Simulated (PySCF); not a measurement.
**C₂H₅B₂N: core binding energies at several levels of theory**

Aim: compute the core binding energies of C₂H₅B₂N (`C#CBBN`) at several levels, and see how far they spread and what each costs.

The runs use PySCF 2.14.0, with density-fitted response routines of our own; the level of theory stands in each step. All values are computed, except where a source is named. Atoms are numbered from 0 throughout.

### 1 The starting structure

10 atoms, charge 0, multiplicity 1; geometry from: GFN2-xTB. The atoms were then displaced at random by about 0.01 Å, so the start is not that level's minimum.

Bonds of the start (Å): C0–C1 1.24, C1–B2 1.52, B2–B3 1.61, B3–N4 1.40, C0–H5 1.02, B2–H6 1.18, B3–H7 1.19, N4–H8 1.01, N4–H9 1.02.

### 2 Geometry optimisation at PBE0-D3(BJ)/def2-SVP

Job settings and geometry (Å):

```
{"job": {"xc": "PBE0", "basis": "def2-SVP", "d3": "d3bj", "grid": 1, "shake": 0.01, "kind": "geom"}, "charge": 0, "multiplicity": 1}
C      2.722560    -0.335390     0.378510
C      1.668980     0.054450    -0.144170
B      0.364470     0.505710    -0.773990
B     -1.013190    -0.267800    -0.449290
N     -1.895230     0.039280     0.595220
H      3.596300    -0.622820     0.819200
H      0.477860     1.408890    -1.517760
H     -1.401200    -1.148950    -1.144890
H     -2.763280    -0.421730     0.812790
H     -1.706840     0.767440     1.289620
```

Command:

```bash
OMP_NUM_THREADS=1 python probes_run.py task.json out
```

One launch serves the whole session: the jobs run in the order shown.

The log of the run:

```text
step   0  E = -183.24909455  max force = 0.071605
step   1  E = -183.25571102  max force = 0.013530
step   2  E = -183.25632575  max force = 0.005659
step   3  E = -183.25663477  max force = 0.003942
step   4  E = -183.25674807  max force = 0.002812
step   5  E = -183.25679894  max force = 0.000544
step   6  E = -183.25681141  max force = 0.000347
optimisation converged
```

It took 19 s on 1 thread of Arm Neoverse V1, shared host; peak memory 0.38 GiB.

Relaxation path:

```csv
step,energy from step 0 (eV),largest force component (eV/Å)
0,0.0000,3.6821
1,-0.1800,0.6957
2,-0.1968,0.2910
3,-0.2052,0.2027
4,-0.2083,0.1446
5,-0.2096,0.0280
6,-0.2100,0.0178
```

Close pairs (by a distance rule), those that changed most:

```csv
bond,before (Å),after (Å),change (Å)
B2–B3,1.613,1.690,+0.077
C0–H5,1.020,1.076,+0.056
B2–H6,1.175,1.215,+0.039
B3–H7,1.188,1.219,+0.032
C0–C1,1.239,1.222,-0.017
N4–H9,1.024,1.012,-0.012
B3–N4,1.401,1.391,-0.010
N4–H8,1.007,1.012,+0.005
```

The final coordinates are the input of the step that follows.

```csv
at the end point,value
point group (found at 0.08 Å tolerance),C1
"rotational constants (GHz, main isotopes)","15.853, 2.279, 2.116"
dipole moment (D),2.19
```

### 3 X-ray photoelectron lines: SCAN, X2C

Job settings and geometry (Å):

```
{"job": {"kind": "xps"}, "charge": 0, "multiplicity": 1}
C      2.745008    -0.303312     0.426170
C      1.712808     0.054481    -0.121887
B      0.415360     0.489761    -0.766309
B     -1.060886    -0.264163    -0.435276
N     -1.931250     0.050231     0.603522
H      3.656588    -0.612769     0.906402
H      0.482465     1.377798    -1.592422
H     -1.404830    -1.157698    -1.190423
H     -2.814216    -0.424022     0.743320
H     -1.751527     0.768478     1.292846
```

With the program's defaults for keys left out, this is: delta-SCF UKS SCAN, pcX-2 on the ionised atom, pcseg-1 elsewhere, spin-free X2C.

The log of the run:

```text
ground state, core basis on atom 0 (C), 126 functions
  cycle   1  E = -183.51101298  |g| = 5.04e-01
  cycle   2  E = -183.43968527  |g| = 7.10e-01
  cycle   3  E = -183.55755903  |g| = 2.82e-01
  cycle   4  E = -183.57867539  |g| = 5.78e-02
  cycle   5  E = -183.57946633  |g| = 2.72e-02
  cycle   6  E = -183.57967028  |g| = 4.95e-03
  cycle   7  E = -183.57967531  |g| = 2.25e-03
  cycle   8  E = -183.57967599  |g| = 6.25e-04
  cycle   9  E = -183.57967681  |g| = 1.54e-04
  E(ground) = -183.58861334 Eh
hole in C 1s of atom 0
  cycle   1  E = -172.32301668  |g| = 1.50e+00
  cycle   2  E = -168.68830019  |g| = 2.53e+00
  cycle   3  E = -172.40666534  |g| = 9.10e-01
  cycle   4  E = -172.74354210  |g| = 5.75e-01
  cycle   5  E = -172.83432366  |g| = 3.74e-01
  cycle   6  E = -172.90349699  |g| = 6.37e-02
  cycle   7  E = -172.90636215  |g| = 3.15e-02
  cycle   8  E = -172.90697074  |g| = 1.83e-02
  cycle   9  E = -172.90734396  |g| = 8.12e-03
  cycle  10  E = -172.90753019  |g| = 5.35e-03
  cycle  11  E = -172.90761784  |g| = 2.79e-03
  cycle  12  E = -172.90762869  |g| = 1.40e-03
  cycle  13  E = -172.90763077  |g| = 5.37e-04
  cycle  14  E = -172.90763108  |g| = 2.95e-04
  E(ion) = -172.91567001 Eh   <S^2> = 0.8685   hole on atom = 1.000   binding energy = 290.426 eV
ground state, core basis on atom 1 (C), 126 functions
  cycle   1  E = -183.57961285  |g| = 6.49e-02
  cycle   2  E = -183.57749364  |g| = 9.42e-02
  cycle   3  E = -183.57917368  |g| = 5.05e-02
  cycle   4  E = -183.57988831  |g| = 7.55e-03
  cycle   5  E = -183.57990833  |g| = 1.27e-03
  cycle   6  E = -183.57990727  |g| = 3.16e-04
  E(ground) = -183.58902788 Eh
hole in C 1s of atom 1
  cycle   1  E = -172.34195624  |g| = 1.50e+00
  cycle   2  E = -168.98647685  |g| = 2.50e+00
  cycle   3  E = -172.31910895  |g| = 9.49e-01
  cycle   4  E = -172.73626956  |g| = 6.10e-01
  cycle   5  E = -172.85468863  |g| = 3.36e-01
  cycle   6  E = -172.90057847  |g| = 1.25e-01
  cycle   7  E = -172.91088113  |g| = 3.71e-02
  cycle   8  E = -172.91188909  |g| = 1.09e-02
  cycle   9  E = -172.91216163  |g| = 7.18e-03
  cycle  10  E = -172.91234641  |g| = 4.68e-03
  cycle  11  E = -172.91246236  |g| = 2.14e-03
  cycle  12  E = -172.91247309  |g| = 1.01e-03
  cycle  13  E = -172.91247583  |g| = 6.38e-04
  cycle  14  E = -172.91247729  |g| = 4.11e-04
  E(ion) = -172.92025624 Eh   <S^2> = 0.8562   hole on atom = 1.000   binding energy = 290.312 eV
ground state, core basis on atom 2 (B), 126 functions
  cycle   1  E = -183.56768191  |g| = 5.07e-02
  cycle   2  E = -183.56629372  |g| = 7.40e-02
  cycle   3  E = -183.56742698  |g| = 4.05e-02
  cycle   4  E = -183.56789390  |g| = 5.04e-03
  cycle   5  E = -183.56790229  |g| = 4.42e-04
  E(ground) = -183.57749739 Eh
hole in B 1s of atom 2
  cycle   1  E = -175.96355422  |g| = 1.16e+00
  cycle   2  E = -173.82950465  |g| = 1.99e+00
  cycle   3  E = -176.07156486  |g| = 7.66e-01
  cycle   4  E = -176.34691207  |g| = 2.42e-01
  cycle   5  E = -176.34553669  |g| = 2.40e-01
  cycle   6  E = -176.37398215  |g| = 1.07e-01
  cycle   7  E = -176.38076705  |g| = 3.40e-02
  cycle   8  E = -176.38169689  |g| = 1.30e-02
  cycle   9  E = -176.38186450  |g| = 8.63e-03
  cycle  10  E = -176.38196866  |g| = 6.50e-03
  cycle  11  E = -176.38205565  |g| = 3.86e-03
  cycle  12  E = -176.38210930  |g| = 2.57e-03
  cycle  13  E = -176.38213037  |g| = 1.51e-03
  cycle  14  E = -176.38213524  |g| = 6.58e-04
  cycle  15  E = -176.38213753  |g| = 4.76e-04
  E(ion) = -176.39175590 Eh   <S^2> = 0.9084   hole on atom = 1.000   binding energy = 195.534 eV
ground state, core basis on atom 3 (B), 126 functions
  cycle   1  E = -183.56957806  |g| = 5.09e-02
  cycle   2  E = -183.56946686  |g| = 3.28e-02
  cycle   3  E = -183.56953406  |g| = 2.90e-02
  cycle   4  E = -183.56970924  |g| = 1.52e-02
  cycle   5  E = -183.56977203  |g| = 2.92e-03
  cycle   6  E = -183.56977566  |g| = 3.01e-04
  E(ground) = -183.57904683 Eh
hole in B 1s of atom 3
  cycle   1  E = -175.98573135  |g| = 1.16e+00
  cycle   2  E = -173.54985437  |g| = 1.99e+00
  cycle   3  E = -176.03575187  |g| = 7.24e-01
  cycle   4  E = -176.30840082  |g| = 4.01e-01
  cycle   5  E = -176.33995843  |g| = 3.09e-01
  cycle   6  E = -176.38753455  |g| = 1.27e-01
  cycle   7  E = -176.39547018  |g| = 3.26e-02
  cycle   8  E = -176.39605249  |g| = 1.30e-02
  cycle   9  E = -176.39623032  |g| = 6.14e-03
  cycle  10  E = -176.39630874  |g| = 4.05e-03
  cycle  11  E = -176.39635805  |g| = 2.30e-03
  cycle  12  E = -176.39638108  |g| = 1.06e-03
  cycle  13  E = -176.39638261  |g| = 4.24e-04
  E(ion) = -176.40551118 Eh   <S^2> = 0.8215   hole on atom = 1.000   binding energy = 195.202 eV
ground state, core basis on atom 4 (N), 126 functions
  cycle   1  E = -183.58907813  |g| = 7.21e-02
  cycle   2  E = -183.58907810  |g| = 1.01e-02
  cycle   3  E = -183.58906693  |g| = 1.13e-02
  cycle   4  E = -183.58910710  |g| = 1.05e-03
  cycle   5  E = -183.58910905  |g| = 3.25e-04
  E(ground) = -183.59525156 Eh
hole in N 1s of atom 4
  cycle   1  E = -167.99573191  |g| = 1.86e+00
  cycle   2  E = -165.15353864  |g| = 2.58e+00
  cycle   3  E = -168.25593904  |g| = 7.87e-01
  cycle   4  E = -168.43473557  |g| = 5.97e-01
  cycle   5  E = -168.56968294  |g| = 4.41e-01
  cycle   6  E = -168.67597881  |g| = 1.78e-01
  cycle   7  E = -168.69244470  |g| = 2.79e-02
  cycle   8  E = -168.69289582  |g| = 6.88e-03
  cycle   9  E = -168.69292226  |g| = 2.30e-03
  cycle  10  E = -168.69292505  |g| = 6.71e-04
  cycle  11  E = -168.69292479  |g| = 2.80e-04
  E(ion) = -168.69824579 Eh   <S^2> = 0.7644   hole on atom = 1.000   binding energy = 405.368 eV
```

It took 24 s on 1 thread of Arm Neoverse V1, shared host; peak memory 0.41 GiB.

Binding energies by hole, beside the orbital energy of the ground state; the difference holds orbital relaxation and, for a density functional, its self-interaction error:

```csv
hole,stands for,environment,ΔSCF (eV),−ε (eV),⟨S²⟩
C1s on C0,C0,terminal alkyne carbon,290.43 (doubtful),273.9,0.869
C1s on C1,C1,alkyne carbon,290.31 (doubtful),273.4,0.856
B1s on B2,B2,"boron bonded to C, B, H",195.53 (doubtful),180.0,0.908
B1s on B3,B3,"boron bonded to B, N, H",195.20,179.4,0.822
N1s on N4,N4,"nitrogen bonded to B, 2 H",405.37,386.2,0.764
```

Doubtful: the ion did not converge, its hole moved, or its ⟨S²⟩ is well above 0.75.

### 4 Core-electron binding energies: B3LYP, X2C

The job, as its differences from that of step 3:

```diff
@@ -1,2 +1,2 @@
-{"job": {"kind": "xps"}, "charge": 0, "multiplicity": 1}
+{"job": {"kind": "xps", "xc": "B3LYP"}, "charge": 0, "multiplicity": 1}
 C      2.745008    -0.303312     0.426170
```

Method: delta-SCF UKS B3LYP, pcX-2 on the ionised atom, pcseg-1 elsewhere, spin-free X2C.

The log of the run:

```text
ground state, core basis on atom 0 (C), 126 functions
  cycle   1  E = -183.65164669  |g| = 4.29e-01
  cycle   2  E = -183.62882086  |g| = 5.31e-01
  cycle   3  E = -183.69445966  |g| = 1.68e-01
  cycle   4  E = -183.70113510  |g| = 4.51e-02
  cycle   5  E = -183.70157385  |g| = 2.09e-02
  cycle   6  E = -183.70168891  |g| = 3.03e-03
  cycle   7  E = -183.70169163  |g| = 9.13e-04
  cycle   8  E = -183.70169169  |g| = 1.81e-04
  E(ground) = -183.70167201 Eh
hole in C 1s of atom 0
  cycle   1  E = -172.44849248  |g| = 1.51e+00
  cycle   2  E = -169.40671132  |g| = 2.44e+00
  cycle   3  E = -172.64520955  |g| = 8.18e-01
  cycle   4  E = -172.92011587  |g| = 4.60e-01
  cycle   5  E = -172.98930855  |g| = 2.57e-01
  cycle   6  E = -173.01961925  |g| = 4.50e-02
  cycle   7  E = -173.02070716  |g| = 2.37e-02
  cycle   8  E = -173.02100388  |g| = 6.34e-03
  cycle   9  E = -173.02106322  |g| = 2.93e-03
  cycle  10  E = -173.02109119  |g| = 1.45e-03
  cycle  11  E = -173.02110149  |g| = 4.17e-04
  E(ion) = -173.02106414 Eh   <S^2> = 0.7880   hole on atom = 1.000   binding energy = 290.634 eV
ground state, core basis on atom 1 (C), 126 functions
  cycle   1  E = -183.70167572  |g| = 4.48e-02
  cycle   2  E = -183.70128609  |g| = 4.35e-02
  cycle   3  E = -183.70146237  |g| = 3.43e-02
  cycle   4  E = -183.70176642  |g| = 4.61e-03
  cycle   5  E = -183.70177316  |g| = 2.25e-04
  E(ground) = -183.70176769 Eh
hole in C 1s of atom 1
  cycle   1  E = -172.46776886  |g| = 1.51e+00
  cycle   2  E = -170.06261152  |g| = 2.24e+00
  cycle   3  E = -172.65688606  |g| = 8.14e-01
  cycle   4  E = -172.95024249  |g| = 4.12e-01
  cycle   5  E = -173.00422485  |g| = 2.08e-01
  cycle   6  E = -173.02353293  |g| = 7.62e-02
  cycle   7  E = -173.02655579  |g| = 2.02e-02
  cycle   8  E = -173.02681363  |g| = 5.49e-03
  cycle   9  E = -173.02686902  |g| = 2.79e-03
  cycle  10  E = -173.02690303  |g| = 1.13e-03
  cycle  11  E = -173.02690905  |g| = 3.28e-04
  E(ion) = -173.02689115 Eh   <S^2> = 0.7844   hole on atom = 1.000   binding energy = 290.478 eV
ground state, core basis on atom 2 (B), 126 functions
  cycle   1  E = -183.69144224  |g| = 3.22e-02
  cycle   2  E = -183.69143123  |g| = 1.19e-02
  cycle   3  E = -183.69138675  |g| = 1.75e-02
  cycle   4  E = -183.69146112  |g| = 4.12e-03
  cycle   5  E = -183.69146620  |g| = 3.96e-04
  E(ground) = -183.69147909 Eh
hole in B 1s of atom 2
  cycle   1  E = -176.07305471  |g| = 1.16e+00
  cycle   2  E = -174.16565332  |g| = 1.92e+00
  cycle   3  E = -176.23157014  |g| = 7.17e-01
  cycle   4  E = -176.46756598  |g| = 2.15e-01
  cycle   5  E = -176.48442411  |g| = 1.33e-01
  cycle   6  E = -176.49087768  |g| = 7.23e-02
  cycle   7  E = -176.49361136  |g| = 1.81e-02
  cycle   8  E = -176.49385346  |g| = 5.70e-03
  cycle   9  E = -176.49390854  |g| = 3.05e-03
  cycle  10  E = -176.49394386  |g| = 2.79e-03
  cycle  11  E = -176.49398178  |g| = 7.29e-04
  cycle  12  E = -176.49398745  |g| = 2.70e-04
  E(ion) = -176.49398129 Eh   <S^2> = 0.7998   hole on atom = 1.000   binding energy = 195.854 eV
ground state, core basis on atom 3 (B), 126 functions
  cycle   1  E = -183.69378005  |g| = 3.21e-02
  cycle   2  E = -183.69378713  |g| = 8.42e-03
  cycle   3  E = -183.69377966  |g| = 1.02e-02
  cycle   4  E = -183.69380446  |g| = 1.98e-03
  cycle   5  E = -183.69380439  |g| = 7.41e-04
  cycle   6  E = -183.69380357  |g| = 1.41e-04
  E(ground) = -183.69372706 Eh
hole in B 1s of atom 3
  cycle   1  E = -176.09484792  |g| = 1.17e+00
  cycle   2  E = -173.97347797  |g| = 1.88e+00
  cycle   3  E = -176.23348396  |g| = 6.44e-01
  cycle   4  E = -176.45761801  |g| = 3.19e-01
  cycle   5  E = -176.48251706  |g| = 2.23e-01
  cycle   6  E = -176.50664603  |g| = 8.32e-02
  cycle   7  E = -176.50982237  |g| = 2.54e-02
  cycle   8  E = -176.51012382  |g| = 7.57e-03
  cycle   9  E = -176.51017329  |g| = 2.09e-03
  cycle  10  E = -176.51018525  |g| = 1.34e-03
  cycle  11  E = -176.51019307  |g| = 4.04e-04
  E(ion) = -176.51011189 Eh   <S^2> = 0.7706   hole on atom = 1.000   binding energy = 195.476 eV
ground state, core basis on atom 4 (N), 126 functions
  cycle   1  E = -183.70976424  |g| = 5.34e-02
  cycle   2  E = -183.70970065  |g| = 2.44e-02
  cycle   3  E = -183.70969355  |g| = 2.50e-02
  cycle   4  E = -183.70982006  |g| = 2.72e-03
  cycle   5  E = -183.70982149  |g| = 9.84e-04
  cycle   6  E = -183.70982183  |g| = 1.06e-04
  E(ground) = -183.70974936 Eh
hole in N 1s of atom 4
  cycle   1  E = -168.12573533  |g| = 1.87e+00
  cycle   2  E = -167.22829420  |g| = 2.10e+00
  cycle   3  E = -168.71299813  |g| = 4.33e-01
  cycle   4  E = -168.74567001  |g| = 3.30e-01
  cycle   5  E = -168.80011663  |g| = 1.61e-01
  cycle   6  E = -168.81393886  |g| = 4.42e-02
  cycle   7  E = -168.81494366  |g| = 6.55e-03
  cycle   8  E = -168.81497623  |g| = 1.95e-03
  cycle   9  E = -168.81497942  |g| = 6.28e-04
  cycle  10  E = -168.81497953  |g| = 1.49e-04
  E(ion) = -168.81494943 Eh   <S^2> = 0.7583   hole on atom = 1.000   binding energy = 405.308 eV
```

Run time: 23 s. Hardware: 1 thread of Arm Neoverse V1, shared host; peak memory 0.47 GiB.

Binding energies by hole, beside the orbital energy of the ground state; the difference holds orbital relaxation and, for a density functional, its self-interaction error:

```csv
hole,stands for,environment,ΔSCF (eV),−ε (eV),⟨S²⟩
C1s on C0,C0,terminal alkyne carbon,290.63,277.3,0.788
C1s on C1,C1,alkyne carbon,290.48,276.8,0.784
B1s on B2,B2,"boron bonded to C, B, H",195.85,183.6,0.800
B1s on B3,B3,"boron bonded to B, N, H",195.48,183.1,0.771
N1s on N4,N4,"nitrogen bonded to B, 2 H",405.31,389.9,0.758
```

### 5 Core-electron binding energies: PBE0, X2C

The job, as its differences from that of step 4:

```diff
@@ -1,2 +1,2 @@
-{"job": {"kind": "xps", "xc": "B3LYP"}, "charge": 0, "multiplicity": 1}
+{"job": {"kind": "xps", "xc": "PBE0"}, "charge": 0, "multiplicity": 1}
 C      2.745008    -0.303312     0.426170
```

Level: delta-SCF UKS PBE0, pcX-2 on the ionised atom, pcseg-1 elsewhere, spin-free X2C.

The log of the run:

```text
ground state, core basis on atom 0 (C), 126 functions
  cycle   1  E = -183.40372192  |g| = 3.86e-01
  cycle   2  E = -183.39529104  |g| = 4.36e-01
  cycle   3  E = -183.43884803  |g| = 1.53e-01
  cycle   4  E = -183.44444990  |g| = 3.77e-02
  cycle   5  E = -183.44476034  |g| = 1.69e-02
  cycle   6  E = -183.44483515  |g| = 2.29e-03
  cycle   7  E = -183.44483715  |g| = 6.97e-04
  cycle   8  E = -183.44483746  |g| = 1.45e-04
  E(ground) = -183.44488258 Eh
hole in C 1s of atom 0
  cycle   1  E = -172.21129997  |g| = 1.51e+00
  cycle   2  E = -169.47769637  |g| = 2.31e+00
  cycle   3  E = -172.42697411  |g| = 7.98e-01
  cycle   4  E = -172.71214075  |g| = 3.82e-01
  cycle   5  E = -172.75906855  |g| = 2.31e-01
  cycle   6  E = -172.78341629  |g| = 3.96e-02
  cycle   7  E = -172.78430135  |g| = 2.13e-02
  cycle   8  E = -172.78457248  |g| = 6.73e-03
  cycle   9  E = -172.78466706  |g| = 3.90e-03
  cycle  10  E = -172.78473341  |g| = 1.92e-03
  cycle  11  E = -172.78475039  |g| = 4.62e-04
  E(ion) = -172.78478078 Eh   <S^2> = 0.8088   hole on atom = 1.000   binding energy = 290.076 eV
ground state, core basis on atom 1 (C), 126 functions
  cycle   1  E = -183.44522480  |g| = 6.09e-02
  cycle   2  E = -183.44476298  |g| = 4.70e-02
  cycle   3  E = -183.44476227  |g| = 4.68e-02
  cycle   4  E = -183.44533786  |g| = 1.84e-03
  cycle   5  E = -183.44533980  |g| = 1.15e-04
  E(ground) = -183.44538854 Eh
hole in C 1s of atom 1
  cycle   1  E = -172.22986433  |g| = 1.51e+00
  cycle   2  E = -171.53298655  |g| = 1.80e+00
  cycle   3  E = -172.60586196  |g| = 6.39e-01
  cycle   4  E = -172.74608075  |g| = 2.75e-01
  cycle   5  E = -172.78751066  |g| = 5.17e-02
  cycle   6  E = -172.78937890  |g| = 1.32e-02
  cycle   7  E = -172.78957267  |g| = 8.07e-03
  cycle   8  E = -172.78967681  |g| = 5.15e-03
  cycle   9  E = -172.78977926  |g| = 2.78e-03
  cycle  10  E = -172.78981286  |g| = 6.72e-04
  cycle  11  E = -172.78981382  |g| = 2.34e-04
  E(ion) = -172.78985162 Eh   <S^2> = 0.8052   hole on atom = 1.000   binding energy = 289.952 eV
ground state, core basis on atom 2 (B), 126 functions
  cycle   1  E = -183.43461354  |g| = 4.58e-02
  cycle   2  E = -183.43458868  |g| = 1.62e-02
  cycle   3  E = -183.43453437  |g| = 2.18e-02
  cycle   4  E = -183.43464696  |g| = 5.41e-03
  cycle   5  E = -183.43465642  |g| = 2.48e-04
  E(ground) = -183.43470077 Eh
hole in B 1s of atom 2
  cycle   1  E = -175.83911976  |g| = 1.16e+00
  cycle   2  E = -174.54417955  |g| = 1.75e+00
  cycle   3  E = -176.04865952  |g| = 6.18e-01
  cycle   4  E = -176.22638242  |g| = 2.43e-01
  cycle   5  E = -176.24917121  |g| = 1.29e-01
  cycle   6  E = -176.25704281  |g| = 4.76e-02
  cycle   7  E = -176.25839969  |g| = 1.33e-02
  cycle   8  E = -176.25870216  |g| = 8.88e-03
  cycle   9  E = -176.25896447  |g| = 5.79e-03
  cycle  10  E = -176.25922599  |g| = 5.46e-03
  cycle  11  E = -176.25937292  |g| = 2.17e-03
  cycle  12  E = -176.25938319  |g| = 6.86e-04
  cycle  13  E = -176.25938554  |g| = 3.26e-04
  E(ion) = -176.25941583 Eh   <S^2> = 0.8552   hole on atom = 1.000   binding energy = 195.249 eV
ground state, core basis on atom 3 (B), 126 functions
  cycle   1  E = -183.43650611  |g| = 4.47e-02
  cycle   2  E = -183.43651379  |g| = 7.16e-03
  cycle   3  E = -183.43649720  |g| = 1.06e-02
  cycle   4  E = -183.43652472  |g| = 2.73e-03
  cycle   5  E = -183.43652638  |g| = 4.91e-04
  E(ground) = -183.43648879 Eh
hole in B 1s of atom 3
  cycle   1  E = -175.86217164  |g| = 1.17e+00
  cycle   2  E = -173.90287670  |g| = 1.78e+00
  cycle   3  E = -176.00750486  |g| = 6.34e-01
  cycle   4  E = -176.23321110  |g| = 2.85e-01
  cycle   5  E = -176.25267507  |g| = 2.06e-01
  cycle   6  E = -176.27382033  |g| = 7.19e-02
  cycle   7  E = -176.27622356  |g| = 2.21e-02
  cycle   8  E = -176.27647560  |g| = 7.88e-03
  cycle   9  E = -176.27654450  |g| = 3.07e-03
  cycle  10  E = -176.27658225  |g| = 1.97e-03
  cycle  11  E = -176.27660300  |g| = 4.72e-04
  cycle  12  E = -176.27660389  |g| = 8.89e-05
  E(ion) = -176.27656139 Eh   <S^2> = 0.7894   hole on atom = 1.000   binding energy = 194.832 eV
ground state, core basis on atom 4 (N), 126 functions
  cycle   1  E = -183.45296894  |g| = 7.23e-02
  cycle   2  E = -183.45293325  |g| = 1.90e-02
  cycle   3  E = -183.45288363  |g| = 2.46e-02
  cycle   4  E = -183.45300715  |g| = 9.75e-04
  cycle   5  E = -183.45300738  |g| = 4.14e-04
  E(ground) = -183.45298453 Eh
hole in N 1s of atom 4
  cycle   1  E = -167.88489668  |g| = 1.87e+00
  cycle   2  E = -167.63853527  |g| = 1.80e+00
  cycle   3  E = -168.55448293  |g| = 2.49e-01
  cycle   4  E = -168.56713234  |g| = 1.25e-01
  cycle   5  E = -168.57489464  |g| = 4.39e-02
  cycle   6  E = -168.57590523  |g| = 7.33e-03
  cycle   7  E = -168.57593674  |g| = 2.50e-03
  cycle   8  E = -168.57594167  |g| = 8.14e-04
  cycle   9  E = -168.57594199  |g| = 2.35e-04
  E(ion) = -168.57594703 Eh   <S^2> = 0.7602   hole on atom = 1.000   binding energy = 404.825 eV
```

It took 22 s on 1 thread of Arm Neoverse V1, shared host; peak memory 0.46 GiB.

Binding energies by hole, beside the orbital energy of the ground state; the difference holds orbital relaxation and, for a density functional, its self-interaction error:

```csv
hole,stands for,environment,ΔSCF (eV),−ε (eV),⟨S²⟩
C1s on C0,C0,terminal alkyne carbon,290.08,278.7,0.809
C1s on C1,C1,alkyne carbon,289.95,278.2,0.805
B1s on B2,B2,"boron bonded to C, B, H",195.25 (doubtful),184.6,0.855
B1s on B3,B3,"boron bonded to B, N, H",194.83,184.0,0.789
N1s on N4,N4,"nitrogen bonded to B, 2 H",404.82,391.7,0.760
```

Doubtful: the ion did not converge, its hole moved, or its ⟨S²⟩ is well above 0.75.

(Continued in part 2 of 3.)
